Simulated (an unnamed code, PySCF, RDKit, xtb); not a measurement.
**Solving MgSi2H4ClF, step by step**

Given the formula MgSi2H4ClF and nothing else, which arrangement of the atoms is the most stable in the gas at 298.15 K, and what are its properties?

The funnel: GFN2-xTB relaxations, single points with a density functional, relaxations at B3LYP/6-31G*, harmonic vibrations, and a last energy at a higher level. All values are calculated.

7 further runs of the same task are left out: 7 set aside as unsound or not needed.

### 1 Possible bonding patterns

A program enumerates the bonding patterns with one Lewis structure each (two rings at most, one unusual centre or charged pair), with their diastereomers. O–O, O–halogen and N–halogen bonds and N–N–N chains are not drawn. That gives 26 candidates.

c054 [F][MgH-][Si+]([SiH3])Cl; c083 [F][Mg][SiH2][SiH2]Cl; c195 F[SiH2][SiH+][MgH-][Cl]; c206 F[SiH2][MgH-][SiH+]Cl; c242 F[SiH2][Mg][SiH2]Cl; c244 F[Si@H]([MgH])[SiH2]Cl; c279 F[Si+]([MgH2-])[SiH2]Cl; c322 F[Si@]([MgH])([SiH3])Cl; c438 F[SiH+][MgH-][SiH2]Cl; c476 F[SiH+][Mg-]([SiH3])[Cl]; c538 F[SiH2][Si@H]([MgH])Cl; c548 F[Si@H]([SiH3])[Mg][Cl]; c553 F[Si@H](Cl)[MgH-][SiH2+]; c589 F[Si@H](Cl)[SiH+][MgH2-]; c609 F[Si+]([SiH3])[MgH-][Cl]; c707 F[SiH2][Mg-]([SiH2+])[Cl]; c719 [F][MgH-][SiH+][SiH2]Cl; c758 F[Si@H](Cl)[SiH2][MgH]; c778 F[SiH2][SiH2][Mg][Cl]; c788 F[SiH2][Si+]([MgH2-])Cl; c861 [F][Mg-]([Cl])[SiH+][SiH3]; c874 F[Si@H](Cl)[Mg][SiH3]; c875 [F][Mg-]([SiH3])[SiH+]Cl; c899 [F][Mg-]([SiH2+])[SiH2]Cl; c909 F[Si+](Cl)[MgH-][SiH3]; c912 [F][Mg][Si@H]([SiH3])Cl.

Candidates are built by distance geometry, with a force field where one applies, in up to four conformers (letters a to d). 10 starts with atoms placed at random are added, to find patterns that the rules miss.

### 2 Cheap relaxation of all starts

All 62 starts are relaxed the same way. One of them, c980 (atoms placed at random), in full:

Contents of start.xyz:

```xyz
9
c980
Cl     0.436270    -0.104780    -1.430420
F     -1.660620    -0.968660    -0.660210
Mg     0.388750     0.333200     0.797160
Si    -0.204090    -2.420170    -0.455360
Si    -0.777410     1.324070    -1.190220
H     -1.106980     0.114260    -0.099500
H     -0.977180    -1.247260    -1.509380
H     -2.255220     0.980280    -0.518160
H      1.751230     1.607300    -0.033420
```

On the command line:

```
xtb start.xyz --gfn 2 --opt
```

The program printed, shortened:

```text
* xtb version 6.7.1
[...]
          :  # basis functions                  48          :
[...]
          :  # electrons                        28          :
[...]
          :  Hamiltonian                  GFN2-xTB          :
[...]
          :  net charge                          0          :
          :  unpaired electrons                  0          :
[...]
   *** convergence criteria satisfied after 30 iterations ***
[...]
   *** GEOMETRY OPTIMIZATION CONVERGED AFTER 47 ITERATIONS ***
[...]
   *** convergence criteria satisfied after 3 iterations ***
[...]
         ::                     SUMMARY                     ::
         :::::::::::::::::::::::::::::::::::::::::::::::::::::
         :: total energy             -15.423643213756 Eh    ::
         :: gradient norm              0.000531089371 Eh/a0 ::
         :: HOMO-LUMO gap              1.588007290210 eV    ::
         ::.................................................::
         :: SCC energy               -15.460441057926 Eh    ::
         :: -> isotropic ES            0.093042242203 Eh    ::
         :: -> anisotropic ES         -0.011643562060 Eh    ::
         :: -> anisotropic XC         -0.022413361955 Eh    ::
         :: -> dispersion             -0.008254432175 Eh    ::
         :: repulsion energy           0.036797844171 Eh    ::
         :: add. restraining           0.000000000000 Eh    ::
         :: total charge               0.000000000000 e     ::
         :::::::::::::::::::::::::::::::::::::::::::::::::::::
[...]
        14        2.0000           -0.3446153              -9.3775 (HOMO)
        15                         -0.2862571              -7.7895 (LUMO)
[...]
          | TOTAL ENERGY              -15.423643213756 Eh   |
          | GRADIENT NORM               0.000531089371 Eh/α |
          | HOMO-LUMO GAP               1.588007290210 eV   |
           -------------------------------------------------
[...]
```

### 3 What the search left

61 of the 62 relaxations converged; 11 ended on a minimum already found. 50 distinct structures remain, the lowest 22 here:

```
label  start                   SMILES after     spin  energy (kcal/mol)           note
c279c  drawn    [F][MgH]1[SiH][SiH2][Cl]1 ‡  singlet                0.0  bonds changed
c054b  drawn       [F][MgH][Cl][Si][SiH3] ‡  singlet                1.0  bonds changed
c322a  drawn       [F][MgH][Cl][Si][SiH3] ‡  singlet                1.1  bonds changed
c609b  drawn       [F][MgH][Cl][Si][SiH3] ‡  singlet                1.2  bonds changed
c054a  drawn       [F][MgH][Cl][Si][SiH3] ‡  singlet                1.7  bonds changed
c195c  drawn    [F]1[MgH][Cl][SiH][SiH2]1 ‡  singlet                2.3  bonds changed
c083a  drawn    [F][Mg]1[SiH2][SiH2][Cl]1 ‡  singlet                3.4  bonds changed
c909b  drawn       [F][MgH][Cl][Si][SiH3] ‡  singlet                4.6  bonds changed
c719c  drawn    [F][MgH]1[SiH][SiH2][Cl]1 ‡  singlet                7.3  bonds changed
c758a  drawn  [F]1[MgH]2[SiH2][SiH]1[Cl]2 ‡  singlet                7.6  bonds changed
c912a  drawn        [F][Mg][Si@H]([SiH3])Cl  singlet                8.5               
c861a  drawn        [F][Mg][Si@H]([SiH3])Cl  singlet                8.5  bonds changed
c476a  drawn     [F][Mg]([SiH3])[Cl][SiH] ‡  singlet                9.0  bonds changed
c874a  drawn     [F][Mg]([SiH3])[Cl][SiH] ‡  singlet                9.0  bonds changed
c875a  drawn     [F][Mg]([SiH3])[Cl][SiH] ‡  singlet                9.1  bonds changed
c861c  drawn        [F][Mg][Si@H]([SiH3])Cl  singlet                9.2  bonds changed
c778a  drawn          F[SiH2][SiH2][Mg][Cl]  singlet               10.7               
c195a  drawn      [F][SiH2][SiH][Cl][MgH] ‡  singlet               12.0  bonds changed
c707a  drawn      [F][SiH2][Mg][Cl][SiH2] ‡  singlet               13.4  bonds changed
c707b  drawn      [F][SiH2][Mg][Cl][SiH2] ‡  singlet               13.4  bonds changed
c719b  drawn      [F][MgH][SiH][SiH2][Cl] ‡  singlet               13.5               
c899a  drawn    [F][Mg]([SiH2])[SiH2][Cl] ‡  singlet               14.3
```

‡ marks the bonded skeleton alone, with all bonds drawn single: no Lewis structure was assigned that passes a check against the bond lengths.

### 4 Screening with a density functional

A choice of the minima (the low ones first, few conformers of a pattern, up to a cap) and the lowest that fell apart get a single point at r2SCAN-D4/def2-SVP on the tight-binding geometry, and one at HF/STO-3G for comparison. The lowest singlets are also tried as triplets at the same geometry (label ending in t). Within 40 kcal/mol but not screened, among others: c609b, c054a, c909b, c875a, c861c, c899a, c899c, c899b, c548a, c242a and 18 more. The first, c279c:

Contents of input.yaml:

```yaml
crystal:
  periodic: [false, false, false]
  atoms:
    - {symbol: Cl, position_ang: [0.503657, -0.277091, 2.007856]}
    - {symbol: F, position_ang: [2.551590, 1.982427, 1.257016]}
    - {symbol: Mg, position_ang: [2.458376, 1.033899, 2.790193]}
    - {symbol: Si, position_ang: [3.466263, 0.012945, 0.501622]}
    - {symbol: Si, position_ang: [1.276356, -0.616165, 0.058590]}
    - {symbol: H, position_ang: [3.780621, 0.762171, -0.754813]}
    - {symbol: H, position_ang: [2.776202, 1.466256, 4.238151]}
    - {symbol: H, position_ang: [0.147931, -0.064640, -0.708973]}
    - {symbol: H, position_ang: [1.069564, -2.074290, -0.027870]}
basis:
  gaussian:
    orbitals: def2-SVP
hamiltonian:
  xc: r2scan
  dispersion: d4
scf:
  lower_state_search: off
```

On the command line:

```
dft run input.yaml --threads 2 --pin off --max-ram 4350MiB --events-out events.jsonl --progress --plain --runs-dir runs
```

The program printed, shortened:

```text
Warning: RAYON_NUM_THREADS=2 ignored (pool sized by the plan → 2); use --threads N
Functional definition: r2SCAN
  name "r2SCAN"
[...]
1146 factors; their error is unknown
[...]
mean field -36488.69990759 eV, -1340.9349886748 hartree, gradient 7.5e-6 eV, S^2 0.000000; 0 other end points of the search recorded, 0 dependent functions left out
reference -36488.69992505 eV, -1340.9349893165 hartree; 35, 35 occupied and 71, 71 virtual orbitals, 1146 factors
Total energy: -36488.76805956 eV, -1340.9374932134 hartree
Checks for a lower state left out: stability, starts, cluster_reference, orbital_swaps, neighbouring_geometries, increment
```

Run time: 2 s. Hardware: 2 threads of Intel Xeon at 2.70GHz, shared host.

Relative energies in kcal/mol, each column from its lowest structure that stays in one piece:

```
 label                          SMILES     spin  GFN2-xTB  HF/STO-3G  r2SCAN-D4/def2-SVP
 c778a           F[SiH2][SiH2][Mg][Cl]  singlet      10.7        0.0                 0.0
 c083a     [F][Mg]1[SiH2][SiH2][Cl]1 ‡  singlet       3.4        7.2                 2.1
 c861a         [F][Mg][Si@H]([SiH3])Cl  singlet       8.5       14.2                12.1
 c912a         [F][Mg][Si@H]([SiH3])Cl  singlet       8.5       15.1                12.5
 c758a   [F]1[MgH]2[SiH2][SiH]1[Cl]2 ‡  singlet       7.6       41.0                23.9
 c195c     [F]1[MgH][Cl][SiH][SiH2]1 ‡  singlet       2.3       23.6                26.1
 c195a       [F][SiH2][SiH][Cl][MgH] ‡  singlet      12.0       41.7                33.5
 c707a       [F][SiH2][Mg][Cl][SiH2] ‡  singlet      13.4       56.6                35.1
 c707b       [F][SiH2][Mg][Cl][SiH2] ‡  singlet      13.4       57.5                35.4
 c874a      [F][Mg]([SiH3])[Cl][SiH] ‡  singlet       9.0       53.3                40.9
 c476a      [F][Mg]([SiH3])[Cl][SiH] ‡  singlet       9.0       53.8                41.3
 c279c     [F][MgH]1[SiH][SiH2][Cl]1 ‡  singlet       0.0       56.2                44.8
 c322a        [F][MgH][Cl][Si][SiH3] ‡  singlet       1.1       62.0                50.1
 c054b        [F][MgH][Cl][Si][SiH3] ‡  singlet       1.0       63.0                50.4
 c719b       [F][MgH][SiH][SiH2][Cl] ‡  singlet      13.5       77.3                54.3
 c719c     [F][MgH]1[SiH][SiH2][Cl]1 ‡  singlet       7.3      102.3                77.3
c778at           F[SiH2][SiH2][Mg][Cl]  triplet         –          –                81.0
  c534  [F][Mg][Si][SiH2][Cl].[H][H] ‡  singlet      39.5      145.9                85.8
c083at     [F][Mg]1[SiH2][SiH2][Cl]1 ‡  triplet         –          –                95.6
c861at         [F][Mg][Si@H]([SiH3])Cl  triplet         –          –                99.9
```

‡ marks the bonded skeleton alone, with all bonds drawn single: no Lewis structure was assigned that passes a check against the bond lengths.

Measured from c778a, GFN2-xTB misplaces c719c by 81 kcal/mol against r2SCAN-D4/def2-SVP, so minima dropped on its energies alone could hide the lowest isomer.

### 5 A second chance for lost patterns

Some ordinary bonding patterns rearranged or fell apart under GFN2-xTB. Their starts are relaxed at r2SCAN-D4/def2-SVP instead (label ending in r). The first, c242ar:

Contents of input.yaml:

```yaml
crystal:
  periodic: [false, false, false]
  atoms:
    - {symbol: Cl, position_ang: [-2.262199, 2.099769, -0.292167]}
    - {symbol: F, position_ang: [2.079698, 2.038476, 4.338405]}
    - {symbol: Mg, position_ang: [1.123796, 1.220778, 1.062872]}
    - {symbol: Si, position_ang: [2.785951, 1.288705, 2.993712]}
    - {symbol: Si, position_ang: [-0.471053, 1.152545, -0.875246]}
    - {symbol: H, position_ang: [4.001034, 1.997418, 2.631730]}
    - {symbol: H, position_ang: [3.144570, -0.083356, 3.357113]}
    - {symbol: H, position_ang: [0.133587, 1.882915, -1.988878]}
    - {symbol: H, position_ang: [-0.773581, -0.219138, -1.254641]}
basis:
  gaussian: {orbitals: def2-SVP}
hamiltonian: {xc: r2scan, dispersion: d4}
scf: {lower_state_search: off}
relax: {f_tol: 0.01}
```

On the command line:

```
dft run input.yaml --threads 2 --pin off --max-ram 4350MiB --events-out events.jsonl --progress --plain --runs-dir runs
```

The program printed, shortened:

```text
Warning: RAYON_NUM_THREADS=2 ignored (pool sized by the plan → 2); use --threads N
[...]
[... 2 set-up lines as earlier in the session ...]
[...]
1146 factors; their error is unknown
[...]
mean field -36489.30089393 eV, -1340.9570745155 hartree, gradient 3.4e-6 eV, S^2 0.000000; 0 other end points of the search recorded, 0 dependent functions left out
[...]
reference -36489.30091013 eV, -1340.9570751107 hartree; 35, 35 occupied and 71, 71 virtual orbitals, 1146 factors
[...]
Atom 5 at     4.074857     2.056261     2.858201 Å, force     0.000378     0.000890    -0.000611 eV/Å
Atom 6 at     3.237164    -0.039016     3.618821 Å, force    -0.000551    -0.000633    -0.000079 eV/Å
Atom 7 at    -0.172117     1.896494    -2.251157 Å, force    -0.000455    -0.000984     0.000052 eV/Å
Atom 8 at    -1.019647    -0.192298    -1.481950 Å, force     0.000110     0.000928    -0.000739 eV/Å
Dipole moment:     0.434157    -0.312330    -0.375376 e Å
Checks for a lower state left out: stability, starts, cluster_reference, orbital_swaps, neighbouring_geometries, increment
```

It took 33 s on 2 threads of Intel Xeon at 2.70GHz, shared host.

Energies at r2SCAN-D4/def2-SVP after that relaxation, from the lowest structure of the screen (which was not relaxed at this level):

```
 label                       SMILES     spin  energy (kcal/mol)
c242ar          F[SiH2][Mg][SiH2]Cl  singlet               25.7
c244ar  [F][SiH]1[MgH][Cl][SiH2]1 ‡  singlet               23.6
c322ar      F[Si@]([MgH])([SiH3])Cl  singlet               25.2
c538ar  [Cl][SiH]1[MgH][F][SiH2]1 ‡  singlet               18.4
```

‡ marks the bonded skeleton alone, with all bonds drawn single: no Lewis structure was assigned that passes a check against the bond lengths.

### 6 Third filter: density-functional geometries

5 candidates are relaxed at B3LYP/6-31G* (chosen among the lowest in one piece). The first, c778a:

Contents of input.yaml:

```yaml
crystal:
  periodic: [false, false, false]
  atoms:
    - symbol: Cl
      position_ang: [1.318992, -2.462701, 0.807359]
    - symbol: F
      position_ang: [1.287546, 0.810287, 2.758488]
    - symbol: Mg
      position_ang: [0.099910, -0.665995, 0.929137]
    - symbol: Si
      position_ang: [1.629557, 2.225940, 1.946931]
    - symbol: Si
      position_ang: [0.483068, 1.625722, 0.023974]
    - symbol: H
      position_ang: [1.086976, 3.195321, 2.897354]
    - symbol: H
      position_ang: [3.086434, 2.250121, 2.044568]
    - symbol: H
      position_ang: [1.383445, 1.711031, -1.158311]
    - symbol: H
      position_ang: [-0.546532, 2.648121, -0.283893]
basis:
  gaussian:
    orbitals: 6-31G_st_-spherical.json
hamiltonian:
  xc: {name: B3LYP}
scf:
  lower_state_search: off
relax:
  f_tol: 0.003
```

The basis set 6-31G* is read from a file made from the Basis Set Exchange's data (not shown).

On the command line:

```
dft run input.yaml --threads 2 --pin off --max-ram 4350MiB --events-out events.jsonl --progress --plain --runs-dir runs
```

The program printed, shortened:

```text
Warning: RAYON_NUM_THREADS=2 ignored (pool sized by the plan → 2); use --threads N
[...]
Functional definition: B3LYP
  name "B3LYP"
[...]
964 factors; integrals over basis functions are off by at most 7.4e-4 eV
[...]
mean field -36507.64479012 eV, -1341.6312002663 hartree, gradient 3.2e-6 eV, S^2 0.000000; 0 other end points of the search recorded, 0 dependent functions left out
[...]
Atom 5 at     0.860114     2.891919     2.995446 Å, force     0.000082     0.000093    -0.000022 eV/Å
Atom 6 at     3.039377     2.573596     1.979942 Å, force    -0.000048     0.000357     0.000091 eV/Å
Atom 7 at     1.475873     2.211187    -1.245995 Å, force    -0.000014     0.000101     0.000005 eV/Å
Atom 8 at    -0.691669     2.526124    -0.236121 Å, force     0.000077     0.000166    -0.000013 eV/Å
Dipole moment:     0.139507     0.887138     0.023742 e Å
Checks for a lower state left out: stability, starts, cluster_reference, orbital_swaps, neighbouring_geometries, increment
```

It took 47 s on 2 threads of Intel Xeon at 2.70GHz, shared host.

Energy change by step (eV): 0.0000, -0.2924, -0.4272, -0.5004, -0.6006, -0.6424, -0.6588, -0.6689, -0.6723, -0.6728, -0.6730, -0.6730, -0.6730.

After the run. Bond lengths: Cl1–Mg3 2.221 Å, F2–Mg3 2.034 Å, F2–Si4 1.745 Å, Mg3–Si5 2.603 Å, Si4–Si5 2.341 Å, Si4–H6 1.487 Å, Si4–H7 1.487 Å, Si5–H8 1.492 Å, Si5–H9 1.492 Å. Some angles: Cl1–Mg3–F2 118.9°, Cl1–Mg3–Si5 160.4°, F2–Mg3–Si5 80.7°, Mg3–F2–Si4 108.2°, F2–Si4–Si5 94.7°, Mg3–Si5–Si4 76.4°, F2–Si4–H6 102.1°, F2–Si4–H7 102.1°, Si5–Si4–H6 121.4°, Si5–Si4–H7 121.3°.

### 7 The relaxed candidates

```
 label     spin  r2SCAN-D4/def2-SVP (kcal/mol)  B3LYP/6-31G*, relaxed (kcal/mol)  time                                       note
 c778a  singlet                            0.0                               0.0  47 s  rearranged to [Cl][Mg]1[F][SiH2][SiH2]1 ‡
 c083a  singlet                            2.1                              15.8  39 s                                           
 c861a  singlet                           12.1                              22.4  46 s                                           
 c912a  singlet                           12.5                              22.4  53 s                      same minimum as c861a
c538ar  singlet                           18.4                              32.4  41 s
```

‡ marks the bonded skeleton alone, with all bonds drawn single: no Lewis structure was assigned that passes a check against the bond lengths.

c778a: Bond lengths: Cl1–Mg3 2.221 Å, F2–Mg3 2.034 Å, F2–Si4 1.745 Å, Mg3–Si5 2.603 Å, Si4–Si5 2.341 Å, Si4–H6 1.487 Å, Si4–H7 1.487 Å, Si5–H8 1.492 Å, Si5–H9 1.492 Å. Some angles: Cl1–Mg3–F2 118.9°, Cl1–Mg3–Si5 160.4°, F2–Mg3–Si5 80.7°, Mg3–F2–Si4 108.2°, F2–Si4–Si5 94.7°, Mg3–Si5–Si4 76.4°, F2–Si4–H6 102.1°, F2–Si4–H7 102.1°, Si5–Si4–H6 121.4°, Si5–Si4–H7 121.3°.

c083a: Bond lengths: Cl1–Mg3 2.595 Å, F2–Mg3 1.747 Å, Mg3–Si4 2.588 Å, Cl1–Si5 2.208 Å, Si4–Si5 2.358 Å, Si4–H6 1.495 Å, Si4–H7 1.495 Å, Si5–H8 1.486 Å, Si5–H9 1.486 Å. Some angles: Cl1–Mg3–F2 117.7°, Cl1–Mg3–Si4 84.6°, F2–Mg3–Si4 157.8°, Mg3–Cl1–Si5 89.5°, Mg3–Si4–Si5 86.4°, Cl1–Si5–Si4 99.5°, Mg3–Si4–H6 123.4°, Mg3–Si4–H7 123.4°, Si5–Si4–H6 105.6°, Si5–Si4–H7 105.6°.

c861a: Bond lengths: F2–Mg3 1.743 Å, Cl1–Si4 2.131 Å, Mg3–Si4 2.572 Å, Si4–Si5 2.356 Å, Si4–H6 1.495 Å, Si5–H7 1.489 Å, Si5–H8 1.493 Å, Si5–H9 1.488 Å. Some angles: F2–Mg3–Si4 178.6°, Cl1–Si4–Mg3 107.4°, Cl1–Si4–Si5 107.8°, Mg3–Si4–Si5 116.4°, Cl1–Si4–H6 104.8°, Mg3–Si4–H6 113.2°, Si5–Si4–H6 106.6°, Si4–Si5–H7 110.4°, Si4–Si5–H8 108.0°, Si4–Si5–H9 112.6°.

c912a: Bond lengths: F2–Mg3 1.743 Å, Cl1–Si4 2.130 Å, Mg3–Si4 2.572 Å, Si4–Si5 2.356 Å, Si4–H6 1.495 Å, Si5–H7 1.488 Å, Si5–H8 1.489 Å, Si5–H9 1.493 Å. Some angles: F2–Mg3–Si4 178.6°, Cl1–Si4–Mg3 107.3°, Cl1–Si4–Si5 107.8°, Mg3–Si4–Si5 116.4°, Cl1–Si4–H6 104.8°, Mg3–Si4–H6 113.2°, Si5–Si4–H6 106.5°, Si4–Si5–H7 112.6°, Si4–Si5–H8 110.4°, Si4–Si5–H9 108.0°.

### 8 Harmonic analysis of the finalists

The lowest few in one piece go on as finalists (c538ar drops out). Harmonic vibrations at B3LYP/6-31G* test each finalist and give the zero-point energy and the thermal terms. The first, c778a:

Contents of input.yaml:

```yaml
crystal:
  periodic: [false, false, false]
  atoms:
    - {symbol: Cl, position_ang: [0.597039, -2.782481, 1.303617]}
    - {symbol: F, position_ang: [1.608432, 0.553384, 2.438312]}
    - {symbol: Mg, position_ang: [0.765528, -0.591213, 0.984157]}
    - {symbol: Si, position_ang: [1.599560, 2.212742, 1.899207]}
    - {symbol: Si, position_ang: [0.575141, 1.742590, -0.152958]}
    - {symbol: H, position_ang: [0.860114, 2.891919, 2.995446]}
    - {symbol: H, position_ang: [3.039377, 2.573596, 1.979942]}
    - {symbol: H, position_ang: [1.475873, 2.211187, -1.245995]}
    - {symbol: H, position_ang: [-0.691669, 2.526124, -0.236121]}
basis:
  gaussian: {orbitals: 6-31G_st_-spherical.json}
hamiltonian: {xc: {name: B3LYP}}
scf: {lower_state_search: "off"}
phonons: {}
```

The basis set 6-31G* is read from a file made from the Basis Set Exchange's data (not shown).

On the command line:

```
dft run input.yaml --threads 2 --pin off --max-ram 4350MiB --events-out events.jsonl --progress --plain --runs-dir runs
```

The program printed, shortened:

```text
Warning: RAYON_NUM_THREADS=2 ignored (pool sized by the plan → 2); use --threads N
[... 2 set-up lines as earlier in the session ...]
[...]
965 factors; integrals over basis functions are off by at most 7.0e-4 eV
[...]
mean field -36508.31777529 eV, -1341.6559320153 hartree, gradient 6.8e-6 eV, S^2 0.000000; 0 other end points of the search recorded, 0 dependent functions left out
[...]
Atom 7 at     1.475873     2.211187    -1.245995 Å, force     0.000003     0.000118    -0.000020 eV/Å
Atom 8 at    -0.691669     2.526124    -0.236121 Å, force     0.000068     0.000177    -0.000021 eV/Å
Dipole moment:     0.139508     0.887141     0.023744 e Å
Vibrations: 60.96 87.04 126.33 204.70 273.38 329.36 335.67 381.13 418.43 515.80 562.47 635.05 644.97 710.91 845.33 925.76 958.66 2211.13 2224.73 2247.91 2268.46 cm⁻¹, zero-point energy 1.051893 eV
Checks for a lower state left out: stability, starts, cluster_reference, orbital_swaps, neighbouring_geometries, increment
```

It took 2.4 min on 2 threads of Intel Xeon at 2.70GHz, shared host.

### 9 Zero-point energy and free-energy terms

At 298.15 K and 1 atm, ideal gas, rigid rotor and harmonic oscillator:

```
label                       SMILES     spin  point group  lowest mode (cm⁻¹)  zero-point (kcal/mol)  G − E (kcal/mol)
c778a  [Cl][Mg]1[F][SiH2][SiH2]1 ‡  singlet           Cs                  61                   24.3               2.8
c083a  [F][Mg]1[SiH2][SiH2][Cl]1 ‡  singlet           Cs                  39                   23.9               2.0
c861a      [F][Mg][Si@H]([SiH3])Cl  singlet           C1                  46                   23.9               0.7
```

Chiral structures get −RT ln 2 for their mirror image.

‡ marks the bonded skeleton alone, with all bonds drawn single: no Lewis structure was assigned that passes a check against the bond lengths.

(Continued in part 2 of 2.)
